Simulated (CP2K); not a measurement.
**GFN1-xTB run of C3H7I (1-iodopropane)**

Aim: the energy change on altering one bond length of C3H7I (1-iodopropane) at GFN1-xTB, from 2 runs. 

The calculation is run with CP2K 2026.2.

4 further runs of the same task are left out: 2 that didn't finish, 2 set aside as unsound or not needed.

### Step 1. Starting point

The species is C3H7I (11 atoms), meant as a singlet with charge 0. As SMILES, `CCCI`. Geometry: relaxed at PBE0-D4/def2-TZVP. This is one conformer, not always the lowest.

Bond lengths: C1–C2 1.517 Å, C2–C3 1.510 Å, C3–I4 2.153 Å, C1–H5 1.092 Å, C1–H6 1.092 Å, C1–H7 1.094 Å, C2–H8 1.094 Å, C2–H9 1.098 Å, C3–H10 1.089 Å, C3–H11 1.087 Å. Some angles: C1–C2–C3 114.5°, C2–C3–I4 113.1°, C1–C2–H8 110.4°, C1–C2–H9 109.5°, C3–C2–H8 109.5°, C3–C2–H9 106.4°, C2–C1–H5 110.9°, C2–C1–H6 111.1°, C2–C1–H7 111.1°, C2–C3–H10 112.4°.

### Step 2. A single-point energy at GFN1-xTB

molecule.xyz

```xyz
11

C     -0.125200     1.299500    -0.133500
C      0.263600    -0.096100    -0.582400
C      0.133400    -1.155500     0.486200
I     -1.903200    -1.498100     1.094200
H      0.037200     2.024800    -0.933000
H     -1.178800     1.342200     0.150800
H      0.467000     1.614400     0.730200
H     -0.318100    -0.389200    -1.461100
H      1.316300    -0.099900    -0.895100
H      0.654300    -0.885400     1.403800
H      0.478900    -2.129600     0.148100
```

qs.inp

```
&force_eval
 method Quickstep
 &dft
  charge 0
  multiplicity 1
  &qs
   method XTB
   eps_default 1.0E-10
   &xtb
    gfn_type 1
    check_atomic_charges F
   &end xtb
  &end qs
  # isolated system
  &poisson
   periodic NONE
   poisson_solver ANALYTIC
  &end poisson
  &scf
   scf_guess ATOMIC
   eps_scf 1.0E-06
   max_scf 50
   &ot ON
    minimizer CG
    preconditioner FULL_SINGLE_INVERSE
   &end ot
   &outer_scf
    eps_scf 1.0E-06
    max_scf 5
   &end outer_scf
  &end scf
  # extra output
  &print
   &moments
    periodic F
    reference COM
    max_moment 1
   &end moments
   &mo_cubes
    nlumo 3
    nhomo -1
    write_cube F
   &end mo_cubes
   &hirshfeld OFF
   &end hirshfeld
  &end print
 &end dft
 &subsys
  # box in angstrom
  &cell
   abc [angstrom] 11.2 12.2 10.9
   periodic NONE
  &end cell
  &topology
   coord_file_name molecule.xyz
   coord_file_format XYZ
   &center_coordinates
   &end center_coordinates
  &end topology
 &end subsys
&end force_eval

&global
 project_name qs
 run_type ENERGY
 print_level MEDIUM
&end global
```

Started as:

```console
$ OMP_NUM_THREADS=1 cp2k.psmp qs.inp > qs.out
```

What it wrote:

```text
CP2K| version string:                                       CP2K version 2026.2
 CP2K| Input file name                                                    qs.inp

 GLOBAL| Basis set file name                                           BASIS_SET
 GLOBAL| Potential file name                                           POTENTIAL
 GLOBAL| Coordinate file name                                       molecule.xyz
 GLOBAL| Method name                                                        CP2K
 GLOBAL| Project name                                                         qs
 GLOBAL| Run type                                                         ENERGY
 GLOBAL| FFT library                                                       FFTW3
 GLOBAL| Diagonalization library                                       ScaLAPACK
 GLOBAL| Global print level                                               MEDIUM
 GLOBAL| Total number of message passing processes                             1
 GLOBAL| Number of threads for this process                                    1
 GLOBAL| CPU model name                                                  UNKNOWN

 CELL| Volume [angstrom^3]:                                          1489.376000
 CELL| Vector a [angstrom]:      11.200     0.000     0.000   |a| =    11.200000
 CELL| Vector b [angstrom]:       0.000    12.200     0.000   |b| =    12.200000
 CELL| Vector c [angstrom]:       0.000     0.000    10.900   |c| =    10.900000
 CELL| Angle (b,c), alpha [degree]:                                    90.000000
 CELL| Angle (a,c), beta  [degree]:                                    90.000000
 CELL| Angle (a,b), gamma [degree]:                                    90.000000
 CELL| Numerically orthorhombic:                                             YES
 CELL| Periodicity                                                          NONE

 GENERATE|  Preliminary Number of Bonds generated:                             0
 GENERATE|  Achieved consistency in connectivity generation.

 xTB| Parameter file                                             xTB1_parameters
 xTB| Basis expansion STO-NG                                                   6
 xTB| Basis expansion STO-NG for Hydrogen                                      4
 xTB| Repulsive pair potential accuracy                               0.1000E-09
 xTB| Repulsive enhancement factor                                      0.000000
 xTB| Halogen interaction potential                                            T
 xTB| Halogen interaction potential cutoff radius                         20.000
 xTB| Nonbonded interactions                                                   F
 xTB| vdW potential type:                                              DFTD3(BJ)
 xTB| D3 Dispersion: Parameter                                         dftd3.dat
 xTB| Huckel constants ks kp kd                        1.850     2.250     2.000
 xTB| Huckel constants ksp k2sh                                  2.080     2.850
 xTB| Mataga-Nishimoto exponent                                            2.000
 xTB| Repulsion potential exponent                                         1.500
 xTB| Coordination number scaling kcn(s) kcn(p) kc     0.006    -0.003    -0.005
 xTB| Electronegativity scaling                                           -0.007
 xTB| Halogen potential scaling kxr kx2                          1.300     0.440
 xTB| SCC mixer:                                                       AUTO
 xTB| tblite accuracy:                                                 1.000E+00
 xTB| tblite SCC mixer damping:                                            0.400
 xTB| tblite SCC mixer iterations:                                           250
 xTB| tblite SCC mixer memory:                                               250
 xTB| tblite SCC mixer solver:                                         GVD
 xTB| tblite SCC mixer omega0:                                         1.000E-02
 xTB| tblite SCC mixer min weight:                                     1.000E+00
 xTB| tblite SCC mixer max weight:                                     1.000E+05
 xTB| tblite SCC mixer weight factor:                                  1.000E-02

 vdW POTENTIAL|                                                   Pair Potential
 vdW POTENTIAL|          DFT-D3 (Version 3.1)
 vdW POTENTIAL|          Potential Form: S. Grimme et al, JCP 132: 154104 (2010)
 vdW POTENTIAL|          BJ Damping: S. Grimme et al, JCC 32: 1456 (2011)
 vdW POTENTIAL|          Cutoff Radius [Bohr]:                             15.00
 vdW POTENTIAL|          s6 Scaling Factor:                               1.0000
 vdW POTENTIAL|          a1 Damping Factor:                               0.6300
 vdW POTENTIAL|          s8 Scaling Factor:                               2.4000
 vdW POTENTIAL|          a2 Damping Factor:                               5.0000
 vdW POTENTIAL|          Cutoff for CN calculation:                   0.1000E-05

 ATOMIC KIND INFORMATION

  1. Atomic kind: C                                     Number of atoms:       3

     Orbital Basis Set                                             Carbon_STO-6G

       Number of orbital shell sets:                                           2
       Number of orbital shells:                                               2
       Number of primitive Cartesian functions:                               12
       Number of Cartesian basis functions:                                    4
       Number of spherical basis functions:                                    4
       Norm type:                                                              2

     AE Potential information for                                         Carbon
       Gaussian exponent of the core charge distribution:               3.373250
       Electronic configuration (s p d ...):                       2   2   0   0

  2. Atomic kind: I                                     Number of atoms:       1

     Orbital Basis Set                                             Iodine_STO-6G

       Number of orbital shell sets:                                           3
       Number of orbital shells:                                               3
       Number of primitive Cartesian functions:                               18
       Number of Cartesian basis functions:                                   10
       Number of spherical basis functions:                                    9
       Norm type:                                                              2

     AE Potential information for                                         Iodine
       Gaussian exponent of the core charge distribution:               1.130646
       Electronic configuration (s p d ...):                       2   5   0   0

  3. Atomic kind: H                                     Number of atoms:       7

     Orbital Basis Set                                           Hydrogen_STO-4G

       Number of orbital shell sets:                                           2
       Number of orbital shells:                                               2
       Number of primitive Cartesian functions:                               16
       Number of Cartesian basis functions:                                    2
       Number of spherical basis functions:                                    2
       Norm type:                                                              2

     AE Potential information for                                       Hydrogen
       Gaussian exponent of the core charge distribution:              12.500000
       Electronic configuration (s p d ...):                       1   0   0   0

 MOLECULE KIND INFORMATION

 All atoms are their own molecule, skipping detailed information

 TOTAL NUMBERS AND MAXIMUM NUMBERS

  Total number of            - Atomic kinds:                                   3
                             - Atoms:                                         11
                             - Shell sets:                                    23
                             - Shells:                                        23
                             - Primitive Cartesian functions:                166
                             - Cartesian basis functions:                     36
                             - Spherical basis functions:                     35

  Maximum angular momentum of the orbital basis functions:                     2

 MODULE QUICKSTEP: ATOMIC COORDINATES IN ANGSTROM

   Atom Kind Element         X             Y             Z       Z(eff)     Mass
      1    1 C     6      5.768250      7.451900      5.345150   4.0000  12.0107
      2    1 C     6      6.157050      6.056300      4.896250   4.0000  12.0107
      3    1 C     6      6.026850      4.996900      5.964850   4.0000  12.0107
      4    2 I    53      3.990250      4.654300      6.572850   7.0000 126.9045
      5    3 H     1      5.930650      8.177200      4.545650   1.0000   1.0079
      6    3 H     1      4.714650      7.494600      5.629450   1.0000   1.0079
      7    3 H     1      6.360450      7.766800      6.208850   1.0000   1.0079
      8    3 H     1      5.575350      5.763200      4.017550   1.0000   1.0079
      9    3 H     1      7.209750      6.052500      4.583550   1.0000   1.0079
     10    3 H     1      6.547750      5.267000      6.882450   1.0000   1.0079
     11    3 H     1      6.372350      4.022800      5.626750   1.0000   1.0079

 SCF PARAMETERS         Density guess:                                    ATOMIC
                        --------------------------------------------------------
                        max_scf:                                              50
                        max_scf_history:                                       0
                        max_diis:                                              4
                        --------------------------------------------------------
                        eps_scf:                                        1.00E-06
                        eps_scf_history:                                0.00E+00
                        eps_diis:                                       0.00E+00
                        eps_eigval:                                     1.00E-05
                        --------------------------------------------------------
                        level_shift [a.u.]:                             0.000000
                        --------------------------------------------------------
                        Outer loop SCF in use
                        No variables optimised in outer loop
                        eps_scf                                         1.00E-06
                        max_scf                                                5
                        No outer loop optimization
                        step_size                                       5.00E-01

 PW_GRID| Information for grid number                                          1
 PW_GRID| Cutoff [a.u.]                                                      1.0
 PW_GRID| spherical cutoff:                                                   NO
 PW_GRID|   Bounds   1             -4       4                Points:           9
 PW_GRID|   Bounds   2             -6       5                Points:          12
 PW_GRID|   Bounds   3             -4       4                Points:           9
 PW_GRID| Volume element (a.u.^3)   10.34         Volume (a.u.^3)     10050.8076
 PW_GRID| Grid span                                                    FULLSPACE

 POISSON| Solver                                                        ANALYTIC
 POISSON| Periodicity                                                       NONE

 Extrapolation method: initial_guess

 Number of electrons:                                                         26
 Number of occupied orbitals:                                                 13
 Number of molecular orbitals:                                                13

 Number of orbital functions:                                                 35
 Number of independent orbital functions:                                     35

 SCF WAVEFUNCTION OPTIMIZATION

  ----------------------------------- OT ---------------------------------------
  Minimizer      : CG                  : conjugate gradient
  Preconditioner : FULL_SINGLE_INVERSE : inversion of
                                         H + eS - 2*(Sc)(c^T*H*c+const)(Sc)^T
  Precond_solver : DEFAULT
  Line search    : 2PNT                : 2 energies, one gradient
  stepsize       :    0.08000000                  energy_gap     :    0.08000000
  eps_taylor     :   0.10000E-15                  max_taylor     :             4
  ----------------------------------- OT ---------------------------------------

  Step     Update method      Time    Convergence         Total energy    Change
  ------------------------------------------------------------------------------
     1 OT CG       0.80E-01    0.0     0.01548596       -14.0622082533 -1.41E+01
     - OT LS       0.65E-01    0.0                      -14.0655553843
     2 OT CG       0.65E-01    0.0     0.00179769       -14.0657387260 -3.53E-03
     - OT LS       0.12E+00    0.0                      -14.0658079149
     3 OT CG       0.12E+00    0.0     0.00041688       -14.0658252297 -8.65E-05
     - OT LS       0.13E+00    0.0                      -14.0658303249
     4 OT CG       0.13E+00    0.0     0.00012529       -14.0658303740 -5.14E-06
     - OT LS       0.15E+00    0.0                      -14.0658308921
     5 OT CG       0.15E+00    0.0     0.00003733       -14.0658308990 -5.25E-07
     - OT LS       0.11E+00    0.0                      -14.0658309311
     6 OT CG       0.11E+00    0.0     0.00001901       -14.0658309346 -3.55E-08
     - OT LS       0.12E+00    0.0                      -14.0658309441
     7 OT CG       0.12E+00    0.0     0.00000531       -14.0658309441 -9.49E-09
     - OT LS       0.15E+00    0.0                      -14.0658309450
     8 OT CG       0.15E+00    0.0     0.00000198       -14.0658309450 -9.55E-10
     - OT LS       0.15E+00    0.0                      -14.0658309451
     9 OT CG       0.15E+00    0.0     0.00000050       -14.0658309451 -1.32E-10

  *** SCF run converged in     9 steps ***

  Core Hamiltonian energy:                                    -14.21128484909386
  Repulsive potential energy:                                   0.14861564893789
  Electronic energy:                                            0.00070325613215
  DFTB3 3rd order energy:                                      -0.00002296895822
  Dispersion energy:                                           -0.00384203216770
  Correction for halogen bonding:                               0.00000000000000

  Total energy:                                               -14.06583094514974

  outer SCF iter =    1 RMS gradient =   0.50E-06 energy =        -14.0658309451
  outer SCF loop converged in   1 iterations or   17 steps

 MULLIKEN POPULATION ANALYSIS

  # Atom   Element   Kind        Atomic population                    Net charge
       1     C          1                 4.085113                     -0.085113
       2     C          1                 4.037311                     -0.037311
       3     C          1                 4.018675                     -0.018675
       4     I          2                 7.035508                     -0.035508
       5     H          3                 0.971116                      0.028884
       6     H          3                 0.976000                      0.024000
       7     H          3                 0.973389                      0.026611
       8     H          3                 0.977453                      0.022547
       9     H          3                 0.974238                      0.025762
      10     H          3                 0.976037                      0.023963
      11     H          3                 0.975159                      0.024841
 # Total charge                          26.000000                     -0.000000

 TB_DIPOLE| Dipole type                                             non-periodic
 TB_DIPOLE| Ref. Point [Bohr]       8.50469971       9.53587011      11.85651592
 TB_DIPOLE| Moment [a.u.]           0.19923803       0.03012635      -0.07071702
 TB_DIPOLE| Moment [Debye]          0.50641251       0.07657352      -0.17974473
 TB_DIPOLE| Derivative [a.u.]       0.00000000       0.00000000       0.00000000

 -------------------------------------------------------------------------------
 ----                             MULTIGRID INFO                            ----
 -------------------------------------------------------------------------------
 total grid count     :          2162              cutoff [a.u.]            1.00

 PW_GRID| Information for grid number                                          2
 PW_GRID| Cutoff [a.u.]                                                      1.0
 PW_GRID| spherical cutoff:                                                   NO
 PW_GRID|   Bounds   1             -4       4                Points:           9
 PW_GRID|   Bounds   2             -6       5                Points:          12
 PW_GRID|   Bounds   3             -4       4                Points:           9
 PW_GRID| Volume element (a.u.^3)   10.34         Volume (a.u.^3)     10050.8076
 PW_GRID| Grid span                                                    FULLSPACE

 POISSON| Solver                                                        ANALYTIC
 POISSON| Periodicity                                                       NONE

  Eigenvalues of the occupied subspace spin            1
 ---------------------------------------------
      -0.87121712     -0.65631635     -0.62990359     -0.60162436
      -0.55633738     -0.54862344     -0.52454524     -0.49820048
      -0.48814797     -0.48119847     -0.45871637     -0.40558838
      -0.40370964
 Fermi Energy [eV] :  -10.985498

 ENERGY| Total FORCE_EVAL ( QS ) energy [hartree]            -14.065830945149736

 MEMORY| Estimated peak process memory [MiB]                                 154

 -------------------------------------------------------------------------------
 ----                             MULTIGRID INFO                            ----
 -------------------------------------------------------------------------------
 total grid count     :         12425              cutoff [a.u.]            1.00

 -------------------------------------------------------------------------------
 -                                                                             -
 -                                T I M I N G                                  -
 -                                                                             -
 -------------------------------------------------------------------------------
 SUBROUTINE                       CALLS  ASD         SELF TIME        TOTAL TIME
                                MAXIMUM       AVERAGE  MAXIMUM  AVERAGE  MAXIMUM
 CP2K                                 1  1.0    0.004    0.004    0.141    0.141
 qs_energies                          1  2.0    0.000    0.000    0.083    0.083
 scf_env_do_scf                       1  3.0    0.000    0.000    0.074    0.074
 scf_env_do_scf_inner_loop           17  4.0    0.001    0.001    0.066    0.066
 qs_scf_new_mos                      17  5.0    0.000    0.000    0.061    0.061
 qs_scf_loop_do_ot                   17  6.0    0.000    0.000    0.060    0.060
 dbcsr_multiply_generic             273  9.8    0.004    0.004    0.056    0.056
 ot_scf_mini                         17  7.0    0.000    0.000    0.056    0.056
 qs_init_subsys                       1  2.0    0.002    0.002    0.052    0.052
 qs_dispersion_pairpot_init           1  3.0    0.045    0.045    0.045    0.045
 ot_mini                             17  8.0    0.000    0.000    0.031    0.031
 qs_ot_get_derivative                 9  9.0    0.000    0.000    0.028    0.028
 make_m2s                           546 10.8    0.002    0.002    0.024    0.024
 qs_ot_get_derivative_taylor          9 10.0    0.000    0.000    0.022    0.022
 multiply_cannon                    273 10.8    0.009    0.009    0.016    0.016
 -------------------------------------------------------------------------------

 -------------------------------------------------------------------------------
```

It took 0.34 s on 1 thread of Arm Neoverse V2, shared host.

(Continued in part 2 of 2.)
